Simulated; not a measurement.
**doublet [GaH3]−: levels of theory compared**

Wanted: a comparison of 6 runs (U-r2SCAN0/STO-3G, U-revPBE/STO-3G, UB3LYP/STO-3G, UBLYP/STO-3G, UPBE0/STO-3G, USVWN5/STO-3G) of doublet [GaH3]−. 

The calculation is run with an electronic-structure code.

79 further runs of the same task are left out: 55 that didn't finish, 24 set aside as unsound or not needed.

### Step 1. The molecule

[GaH3]− has 4 atoms, charge -1, and is taken as a doublet. As SMILES of the parent species, `[GaH3]`. Geometry: relaxed at PBE0-D4/def2-TZVP. That shape belongs to the parent species and isn't relaxed for this state.

Bond lengths: Ga1–H2 1.568 Å, Ga1–H3 1.568 Å, Ga1–H4 1.568 Å. Angles: H2–Ga1–H3 120.0°, H2–Ga1–H4 120.0°, H3–Ga1–H4 120.0°.

### Step 2. The energy at U-r2SCAN0/STO-3G (run 1)

molecule.yaml

```yaml
crystal:
  periodic: [false, false, false]
  atoms:
    - {symbol: Ga, position_ang: [0.013400, -0.014900, -0.004600]}
    - {symbol: H, position_ang: [1.252400, 0.343800, 0.887700]}
    - {symbol: H, position_ang: [-0.552100, -1.477800, -0.009700]}
    - {symbol: H, position_ang: [-0.658400, 1.088700, -0.893700]}
basis:
  gaussian:
    orbitals: STO-3G
total_charge: -1
magnetization:
  spin_polarized: true
  initial_magnetization: 1
hamiltonian:
  xc: {name: r2SCAN0}
accuracy: high
```

Started as:

```
$ dft run molecule.yaml --threads 1 --pin off --max-ram 2610MiB --events-out events.jsonl --progress --plain --runs-dir runs
```

The program printed:

```text
Warning: RAYON_NUM_THREADS=1 ignored (pool sized by the plan → 1); use --threads N
Functional definition: r2SCAN0
  name "r2SCAN0"
  parameter a = 0.25
  parameter k0 = 0.174
  parameter k1 = 0.065
  parameter a1 = 4.9479
  exchange = (1 - a)*r2scan_x(k0 = k0, k1 = k1, a1 = a1) + a*exact_x
  correlation = r2scan_c
262 factors; integrals over basis functions are off by at most 1.1e-8 eV
mean field evaluation 1: about -51504.3673 eV, gradient 2.4e2 eV
mean field evaluation 2: about -51770.0201 eV, gradient 4.9e1 eV
mean field evaluation 4: about -51380.4767 eV, gradient 1.7e2 eV
mean field evaluation 8: about -51385.9899 eV, gradient 1.8e2 eV
mean field evaluation 16: about -51810.0782 eV, gradient 1.7e0 eV
mean field evaluation 32: about -51810.1671 eV, gradient 3.2e-6 eV
mean field evaluation 64: about -51810.1407 eV, gradient 1.8e-1 eV
mean field evaluation 96: about -51810.1668 eV, gradient 7.0e-4 eV
mean field -51810.16706028 eV, -1903.9885212727 hartree, gradient 1.3e-8 eV, S^2 0.752977; 6 other end points of the search recorded, 0 dependent functions left out
reference -51810.16706093 eV, -1903.9885212967 hartree; 18, 17 occupied and 3, 4 virtual orbitals, 262 factors
Total energy: -51810.16706093 eV, -1903.9885212967 hartree
```

Wall time 63 s (1 thread of Arm Neoverse V1, shared host); peak memory 0.19 GiB.

### Step 3. The energy at U-revPBE/STO-3G (run 2)

job.yaml

```yaml
crystal:
  periodic: [false, false, false]
  atoms:
    - symbol: Ga
      position_ang: [0.013400, -0.014900, -0.004600]
    - symbol: H
      position_ang: [1.252400, 0.343800, 0.887700]
    - symbol: H
      position_ang: [-0.552100, -1.477800, -0.009700]
    - symbol: H
      position_ang: [-0.658400, 1.088700, -0.893700]
basis:
  gaussian:
    orbitals: STO-3G
total_charge: -1
magnetization:
  spin_polarized: true
  initial_magnetization: 1
hamiltonian:
  xc: {name: revPBE}
accuracy: high
```

Started as:

```
$ dft run job.yaml --threads 1 --pin off --max-ram 2610MiB --events-out events.jsonl --progress --plain --runs-dir runs
```

The program printed, shortened:

```text
Warning: RAYON_NUM_THREADS=1 ignored (pool sized by the plan → 1); use --threads N
Functional definition: revPBE
  name "revPBE"
[...]
262 factors; integrals over basis functions are off by at most 1.1e-8 eV
[...]
mean field -51803.54509611 eV, -1903.7451685781 hartree, gradient 5.7e-8 eV, S^2 0.751128; 10 other end points of the search recorded, 0 dependent functions left out
reference -51803.54509830 eV, -1903.7451686586 hartree; 18, 17 occupied and 3, 4 virtual orbitals, 262 factors
Total energy: -51803.54509830 eV, -1903.7451686586 hartree
```

It took 11 s on 1 thread of Arm Neoverse V1, shared host; peak memory 0.11 GiB.

Run 3 isn't shown in full; the table further down has it.

### Step 4. A single-point energy at UBLYP/STO-3G (run 4)

job.yaml

```yaml
crystal:
  periodic: [false, false, false]
  atoms:
    - {symbol: Ga, position_ang: [0.013400, -0.014900, -0.004600]}
    - {symbol: H, position_ang: [1.252400, 0.343800, 0.887700]}
    - {symbol: H, position_ang: [-0.552100, -1.477800, -0.009700]}
    - {symbol: H, position_ang: [-0.658400, 1.088700, -0.893700]}
basis:
  gaussian: {orbitals: STO-3G}
total_charge: -1
magnetization: {spin_polarized: true, initial_magnetization: 1}
hamiltonian: {xc: {name: BLYP}}
accuracy: high
```

Started as:

```
$ dft run job.yaml --threads 1 --pin off --max-ram 2610MiB --events-out events.jsonl --progress --plain --runs-dir runs
```

The program printed, shortened:

```text
Warning: RAYON_NUM_THREADS=1 ignored (pool sized by the plan → 1); use --threads N
Functional definition: BLYP
  name "BLYP"
[...]
262 factors; integrals over basis functions are off by at most 1.1e-8 eV
[...]
mean field -51805.42853460 eV, -1903.8143836658 hartree, gradient 7.2e-9 eV, S^2 0.751100; 10 other end points of the search recorded, 0 dependent functions left out
reference -51805.42856923 eV, -1903.8143849386 hartree; 18, 17 occupied and 3, 4 virtual orbitals, 262 factors
Total energy: -51805.42856923 eV, -1903.8143849386 hartree
```

Run time: 9.6 s. Hardware: 1 thread of Arm Neoverse V1, shared host; peak memory 0.11 GiB.

Run 5 isn't shown in full; the table further down has it.

### Step 5. A single-point energy at USVWN5/STO-3G (run 6)

run.yaml

```yaml
basis:
  gaussian:
    orbitals: STO-3G
crystal:
  periodic: [false, false, false]
  atoms:
    - symbol: Ga
      position_ang: [0.013400, -0.014900, -0.004600]
    - symbol: H
      position_ang: [1.252400, 0.343800, 0.887700]
    - symbol: H
      position_ang: [-0.552100, -1.477800, -0.009700]
    - symbol: H
      position_ang: [-0.658400, 1.088700, -0.893700]
total_charge: -1
magnetization:
  spin_polarized: true
  initial_magnetization: 1
hamiltonian:
  xc: {name: SVWN5}
accuracy: high
```

Started as:

```
$ dft run run.yaml --threads 1 --pin off --max-ram 2610MiB --events-out events.jsonl --progress --plain --runs-dir runs
```

The program printed, shortened:

```text
Warning: RAYON_NUM_THREADS=1 ignored (pool sized by the plan → 1); use --threads N
Functional definition: SVWN5
  name "SVWN5"
[...]
262 factors; integrals over basis functions are off by at most 1.1e-8 eV
[...]
mean field -51718.90784143 eV, -1900.6348068378 hartree, gradient 1.4e-8 eV, S^2 0.751001; 20 other end points of the search recorded, 0 dependent functions left out
reference -51718.90784313 eV, -1900.6348069001 hartree; 18, 17 occupied and 3, 4 virtual orbitals, 262 factors
Total energy: -51718.90784313 eV, -1900.6348069001 hartree
```

Run time: 7.2 s. Hardware: 1 thread of Arm Neoverse V1, shared host; peak memory 0.097 GiB.

### Step 6. The series

```
run             level   energy (Eh)   ⟨S²⟩  wall time
  1  U-r2SCAN0/STO-3G  -1903.988521  0.753       63 s
  2   U-revPBE/STO-3G  -1903.745169  0.751       11 s
  3     UB3LYP/STO-3G  -1903.891018  0.751       12 s
  4      UBLYP/STO-3G  -1903.814385  0.751      9.6 s
  5      UPBE0/STO-3G  -1903.680644  0.751       11 s
  6     USVWN5/STO-3G  -1900.634807  0.751      7.2 s
```

### Step 7. Summary of results

| quantity | value |
| --- | --- |
| run 6: total energy | -1900.63481 Eh |
| run 6: ⟨S²⟩ | 0.751 |

In words: Totals of different functionals can't be ranked against each other. In runs 1, 2, 3, 4, 5, 6 the basis is minimal, so the values are rough. All runs together took 1.9 min, the longest 63 s.
